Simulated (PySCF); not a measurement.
# C3H9AlF3Si−: a tour of settings

Which settings matter for C3H9AlF3Si− (`[CH3][Al@@H-]([CH2][SiH3])[C](F)(F)F`), and how do bad ones show?

The runs use PySCF 2.14.0, with density-fitted response routines of our own; the level of theory stands in each step. All values are computed, except where a source is named. Atoms count from 0, in the outputs and in this text.

## Step 1: The molecule as given

17 atoms, charge -1, multiplicity 1; geometry from: GFN2-xTB.

Bonds of the start (Å): C0–Al1 2.02, Al1–C2 2.04, C2–Si3 1.87, Al1–C4 2.11, C4–F5 1.38, C4–F6 1.38, C4–F7 1.38, C0–H8 1.10, C0–H9 1.10, C0–H10 1.10, Al1–H11 1.58, C2–H12 1.10, C2–H13 1.10, Si3–H14 1.47, Si3–H15 1.49, Si3–H16 1.47.

## Step 2: Shielding tensors: B3LYP/cc-pCVDZ

The job: settings as JSON, then the geometry in Å.

```
{"job": {"kind": "nmr", "xc": "B3LYP", "basis": "cc-pCVDZ", "pop": true, "scf": {"guess": "1e", "conv": 0.01, "max_cycle": 83}}, "charge": -1, "multiplicity": 1}
C     -0.754190    -1.814323     1.138878
Al    -0.576499     0.021724     0.320468
C      1.141508     0.344744    -0.726476
Si     2.453095     1.243360     0.266782
C     -2.144801     0.136965    -1.084921
F     -3.280358     0.041829    -0.308121
F     -2.380323    -0.769110    -2.094830
F     -2.300709     1.350081    -1.716254
H     -1.536027    -1.851289     1.907970
H     -1.020729    -2.591001     0.409863
H      0.161238    -2.168711     1.630077
H     -0.961929     1.219031     1.278581
H      1.567949    -0.613644    -1.056554
H      0.965026     0.917875    -1.647253
H      2.832543     0.536285     1.502694
H      3.735321     1.390914    -0.472348
H      2.091886     2.617300     0.641533
```

Level: B3LYP/cc-pCVDZ.

The run is started by

```
> OMP_NUM_THREADS=1 python probes_run.py task.json out
```

One launch serves the whole session: the jobs run in the order shown.

Output:

```text
KeyError: 'Element h (Z=1) not found in basis cc-pCVDZ version 0'
```

Wall time 0.03 s (1 thread of Intel Xeon 6975P-C, shared host).

Why it failed: The basis cc-pCVDZ has no functions for an element of the molecule, so the input was refused before any integral. Cure: choose a basis that covers all elements.

## Step 3: NMR shieldings: PBE0/6-311G**

The job, as its differences from that of step 2:

```diff
@@ -1,2 +1,2 @@
-{"job": {"kind": "nmr", "xc": "B3LYP", "basis": "cc-pCVDZ", "pop": true, "scf": {"guess": "1e", "conv": 0.01, "max_cycle": 83}}, "charge": -1, "multiplicity": 1}
+{"job": {"kind": "nmr", "xc": "PBE0", "basis": "6-311G**", "pop": true}, "charge": -1, "multiplicity": 1}
 C     -0.754190    -1.814323     1.138878
```

Level: GIAO PBE0/6-311G** NMR shielding, non-relativistic, gas phase.

Output:

```text
coarse grid: 15344 points
cycle   1  E = -950.5137618966  dE =  3.080e-01  |g| = 9.933e-01  |ddm| = 3.071e+00
cycle   2  E = -950.3521613619  dE =  1.616e-01  |g| = 1.399e+00  |ddm| = 1.536e+00
cycle   3  E = -950.7031477760  dE = -3.510e-01  |g| = 7.745e-02  |ddm| = 8.739e-01
cycle   4  E = -950.7040752328  dE = -9.275e-04  |g| = 4.523e-02  |ddm| = 9.864e-02
cycle   5  E = -950.7045232272  dE = -4.480e-04  |g| = 8.495e-03  |ddm| = 3.861e-02
cycle   6  E = -950.7045418676  dE = -1.864e-05  |g| = 2.266e-03  |ddm| = 9.757e-03
cycle   7  E = -950.7045429311  dE = -1.063e-06  |g| = 6.298e-04  |ddm| = 2.179e-03
final grid: 140600 points
cycle   8  E = -950.7233018337  dE = -4.672e-05  |g| = 7.372e-03  |ddm| = 2.028e-02
cycle   9  E = -950.7232931510  dE =  8.683e-06  |g| = 9.923e-03  |ddm| = 1.304e-02
cycle  10  E = -950.7233145544  dE = -2.140e-05  |g| = 6.077e-04  |ddm| = 6.985e-03
cycle  11  E = -950.7233145997  dE = -4.531e-08  |g| = 2.965e-04  |ddm| = 5.984e-04
cycle  12  E = -950.7233146148  dE = -1.508e-08  |g| = 5.831e-05  |ddm| = 2.154e-04
cycle  13  E = -950.7233146156  dE = -7.715e-10  |g| = 1.645e-05  |ddm| = 5.639e-05
converged SCF energy = -950.7233146156

GIAO shielding tensors (ppm)
atom      isotropic    diamagn.    paramagn.     s11        s22        s33       span
  0 C      204.184     245.955     -41.772    199.122    204.127    209.302     10.180
  1 Al     434.139     794.799    -360.660    403.879    440.991    457.547     53.668
  2 C      209.152     249.042     -39.889    196.219    207.104    224.135     27.916
  3 Si     428.845     878.850    -450.005    388.961    401.248    496.328    107.367
  4 C       38.008     260.124    -222.116     20.328     26.068     67.627     47.299
  5 F      233.148     472.419    -239.272     92.275    258.087    349.080    256.805
  6 F      247.780     473.793    -226.013    128.467    258.810    356.062    227.595
  7 F      241.559     473.714    -232.155    115.464    254.896    354.317    238.853
  8 H       32.954      30.360       2.594     28.928     29.997     39.936     11.008
  9 H       32.918      30.699       2.219     28.975     30.790     38.989     10.014
 10 H       33.258      30.861       2.397     28.903     31.225     39.645     10.741
 11 H       27.997      30.743      -2.745     25.150     27.129     31.713      6.564
 12 H       33.262      31.525       1.737     28.806     31.101     39.880     11.074
 13 H       32.989      31.260       1.729     27.594     31.248     40.125     12.531
 14 H       28.212      29.638      -1.426     24.802     26.852     32.982      8.180
 15 H       27.825      28.814      -0.989     24.268     25.372     33.835      9.567
 16 H       28.135      29.489      -1.354     24.966     26.415     33.023      8.057
```

Wall time 25 s (1 thread of Intel Xeon 6975P-C, shared host); peak memory 0.92 GiB.

Shifts follow as δ = σ(reference) − σ, with reference shieldings (ppm) from runs at the same level and on the same kind of geometry: 1H TMS 32.08, 13C TMS 190.4, 29Si TMS 353.3, 19F CFCl3 166.6. The references are single molecules in the gas phase, so shifts against H2O, NH3, PH3, H3PO4 or CFCl3 are not on the usual liquid scales and can be off by tens of ppm. Atoms listed in one row are averaged.

```
        atoms                                 environment  σ (ppm)  δ (ppm)
           C4                                  CF3 carbon     38.0    152.4
           C0                  methyl carbon bonded to Al    204.2    -13.8
           C2                 sp3 CH2 bonded to Al and Si    209.2    -18.8
          H11      hydrogen on an aluminium bonded to 3 C    28.00     4.08
H14, H15, H16           hydrogen on a silicon bonded to C    28.06     4.02
          H13  hydrogen on an sp3 CH2 bonded to Al and Si    32.99    -0.91
  H8, H9, H10    hydrogen on a methyl carbon bonded to Al    33.04    -0.96
          H12  hydrogen on an sp3 CH2 bonded to Al and Si    33.26    -1.18
          Al1                  aluminium bonded to 3 C, H    434.1        –
          Si3                    silicon bonded to C, 3 H    428.8    -75.5
   F5, F6, F7                     fluorine of a CF3 group    240.8    -74.3
```

The run also stored atomic charges by several schemes (e):

```
     atoms  Mulliken    IAO  Hirshfeld  ESP fit
        C0     -0.74  -0.80      -0.30    -0.51
       Al1      0.83   0.66       0.27     0.53
        C2     -0.93  -0.89      -0.31    -0.50
       Si3      0.56   0.58       0.25     0.50
        C4      0.28   0.46       0.08     0.21
F5, F6, F7     -0.27  -0.32      -0.16    -0.22
```

Mayer bond orders: C0–Al1 0.81, Al1–C2 0.67, C2–Si3 1.02, Al1–C4 0.57, C4–F5 0.94, C4–F6 0.94, C4–F7 0.94.

## Step 4: Nuclear shieldings: B3LYP/pcSseg-1

The job, as its differences from that of step 3:

```diff
@@ -1,2 +1,2 @@
-{"job": {"kind": "nmr", "xc": "PBE0", "basis": "6-311G**", "pop": true}, "charge": -1, "multiplicity": 1}
+{"job": {"kind": "nmr", "xc": "B3LYP", "basis": "pcSseg-1", "pop": false}, "charge": -1, "multiplicity": 1}
 C     -0.754190    -1.814323     1.138878
```

Method: GIAO B3LYP/pcSseg-1 NMR shielding, non-relativistic, gas phase.

Output:

```text
coarse grid: 15344 points
cycle   1  E = -950.9998868108  dE =  3.004e-01  |g| = 1.033e+00  |ddm| = 3.513e+00
cycle   2  E = -950.7648800458  dE =  2.350e-01  |g| = 1.544e+00  |ddm| = 1.800e+00
cycle   3  E = -951.2083028428  dE = -4.434e-01  |g| = 8.473e-02  |ddm| = 1.073e+00
cycle   4  E = -951.2094901667  dE = -1.187e-03  |g| = 4.785e-02  |ddm| = 1.108e-01
cycle   5  E = -951.2099923215  dE = -5.022e-04  |g| = 9.559e-03  |ddm| = 4.438e-02
cycle   6  E = -951.2100167886  dE = -2.447e-05  |g| = 2.451e-03  |ddm| = 1.208e-02
cycle   7  E = -951.2100179269  dE = -1.138e-06  |g| = 6.342e-04  |ddm| = 2.381e-03
final grid: 140600 points
cycle   8  E = -951.2751483503  dE = -2.693e-05  |g| = 7.408e-03  |ddm| = 1.549e-02
cycle   9  E = -951.2751371169  dE =  1.123e-05  |g| = 1.095e-02  |ddm| = 1.199e-02
cycle  10  E = -951.2751586047  dE = -2.149e-05  |g| = 4.643e-04  |ddm| = 6.867e-03
cycle  11  E = -951.2751586393  dE = -3.461e-08  |g| = 2.293e-04  |ddm| = 5.780e-04
cycle  12  E = -951.2751586506  dE = -1.132e-08  |g| = 5.084e-05  |ddm| = 2.011e-04
cycle  13  E = -951.2751586512  dE = -5.882e-10  |g| = 1.021e-05  |ddm| = 5.713e-05
converged SCF energy = -951.2751586512

GIAO shielding tensors (ppm)
atom      isotropic    diamagn.    paramagn.     s11        s22        s33       span
  0 C      196.014     247.437     -51.423    190.768    196.167    201.105     10.337
  1 Al     424.230     795.020    -370.791    393.255    430.998    448.436     55.181
  2 C      200.441     251.646     -51.206    188.044    198.521    214.757     26.712
  3 Si     414.383     878.440    -464.058    373.165    384.865    485.118    111.953
  4 C       21.824     254.564    -232.740      2.209      9.043     54.221     52.011
  5 F      232.947     475.935    -242.989     99.459    254.105    345.276    245.817
  6 F      246.322     476.968    -230.646    129.433    257.252    352.281    222.849
  7 F      241.408     476.780    -235.372    116.350    255.459    352.415    236.065
  8 H       32.712      30.435       2.277     28.655     29.807     39.675     11.020
  9 H       32.666      31.074       1.591     28.732     30.557     38.708      9.976
 10 H       33.034      31.444       1.590     28.675     30.980     39.446     10.770
 11 H       28.186      30.731      -2.545     25.348     27.249     31.960      6.612
 12 H       33.129      32.148       0.981     28.712     30.948     39.728     11.016
 13 H       32.833      31.737       1.096     27.456     31.052     39.991     12.534
 14 H       28.235      29.602      -1.367     24.841     26.879     32.986      8.145
 15 H       27.826      28.583      -0.758     24.231     25.414     33.832      9.601
 16 H       28.172      29.443      -1.272     25.043     26.456     33.016      7.973
```

Run time: 20 s. Hardware: 1 thread of Intel Xeon 6975P-C, shared host; peak memory 0.91 GiB.

This run: σ C4 21.8, C0 196.0, C2 200.4, Al1 424.2, H14 28.08, H11 28.19 ppm (means over like atoms).

## Step 5: Shielding tensors: PBE0/IGLO-II in chloroform

The job, as its differences from that of step 4:

```diff
@@ -1,2 +1,2 @@
-{"job": {"kind": "nmr", "xc": "B3LYP", "basis": "pcSseg-1", "pop": false}, "charge": -1, "multiplicity": 1}
+{"job": {"kind": "nmr", "xc": "PBE0", "basis": "IGLO-II", "solvent": "chloroform", "pop": true, "scf": {"conv": 1e-06, "damp": 0.2}}, "charge": -1, "multiplicity": 1}
 C     -0.754190    -1.814323     1.138878
```

Method: GIAO PBE0/IGLO-II NMR shielding, non-relativistic, IEF-PCM chloroform.

Output:

```text
damping 0.20 in the first 6 cycles
final grid: 140600 points
cycle   1  E = -950.5749854050  dE =  2.279e-01  |g| = 9.897e-01  |ddm| = 3.013e+00
cycle   2  E = -950.6137381463  dE = -3.875e-02  |g| = 9.195e-01  |ddm| = 9.924e-01
cycle   3  E = -950.6402461804  dE = -2.651e-02  |g| = 8.391e-01  |ddm| = 8.480e-01
cycle   4  E = -950.6547057288  dE = -1.446e-02  |g| = 7.968e-01  |ddm| = 7.662e-01
cycle   5  E = -950.6711538620  dE = -1.645e-02  |g| = 7.382e-01  |ddm| = 7.041e-01
cycle   6  E = -950.5717211021  dE =  9.943e-02  |g| = 1.091e+00  |ddm| = 8.218e-01
cycle   7  E = -950.4178336843  dE =  1.539e-01  |g| = 1.486e+00  |ddm| = 1.142e+00
cycle   8  E = -950.7571816746  dE = -3.393e-01  |g| = 3.288e-02  |ddm| = 6.485e-01
cycle   9  E = -950.7573441776  dE = -1.625e-04  |g| = 1.748e-02  |ddm| = 3.826e-02
cycle  10  E = -950.7574103441  dE = -6.617e-05  |g| = 3.703e-03  |ddm| = 1.434e-02
cycle  11  E = -950.7574134844  dE = -3.140e-06  |g| = 1.222e-03  |ddm| = 3.248e-03
cycle  12  E = -950.7574137891  dE = -3.047e-07  |g| = 1.920e-04  |ddm| = 9.707e-04
converged SCF energy = -950.7574137891

GIAO shielding tensors (ppm)
atom      isotropic    diamagn.    paramagn.     s11        s22        s33       span
  0 C      203.753     245.105     -41.352    198.835    204.286    208.139      9.304
  1 Al     431.526     794.919    -363.393    398.471    436.600    459.507     61.036
  2 C      207.961     247.802     -39.842    197.225    206.520    220.137     22.912
  3 Si     426.391     878.647    -452.256    387.147    398.420    493.607    106.460
  4 C       32.456     250.587    -218.130     14.579     20.360     62.430     47.851
  5 F      242.883     475.149    -232.266    120.648    268.795    339.207    218.558
  6 F      252.409     475.236    -222.828    138.005    266.606    352.614    214.609
  7 F      249.721     475.340    -225.619    129.389    270.677    349.096    219.706
  8 H       32.939      30.448       2.491     28.846     29.991     39.978     11.132
  9 H       32.935      30.879       2.056     29.013     30.796     38.995      9.982
 10 H       33.098      31.021       2.077     28.712     30.924     39.659     10.947
 11 H       28.128      30.809      -2.682     25.441     27.239     31.703      6.261
 12 H       33.134      31.596       1.538     28.797     30.918     39.686     10.888
 13 H       32.932      31.306       1.626     27.632     31.160     40.003     12.371
 14 H       27.995      29.572      -1.577     24.654     26.651     32.681      8.027
 15 H       27.587      28.712      -1.125     24.138     25.170     33.453      9.315
 16 H       27.966      29.442      -1.476     24.901     26.235     32.760      7.859
```

It took 36 s on 1 thread of Intel Xeon 6975P-C, shared host; peak memory 1.2 GiB.

Key values: σ C4 32.5, C0 203.8, C2 208.0, Al1 431.5, H14 27.85, H11 28.13 ppm (means over like atoms).

(Continued in part 2 of 2.)
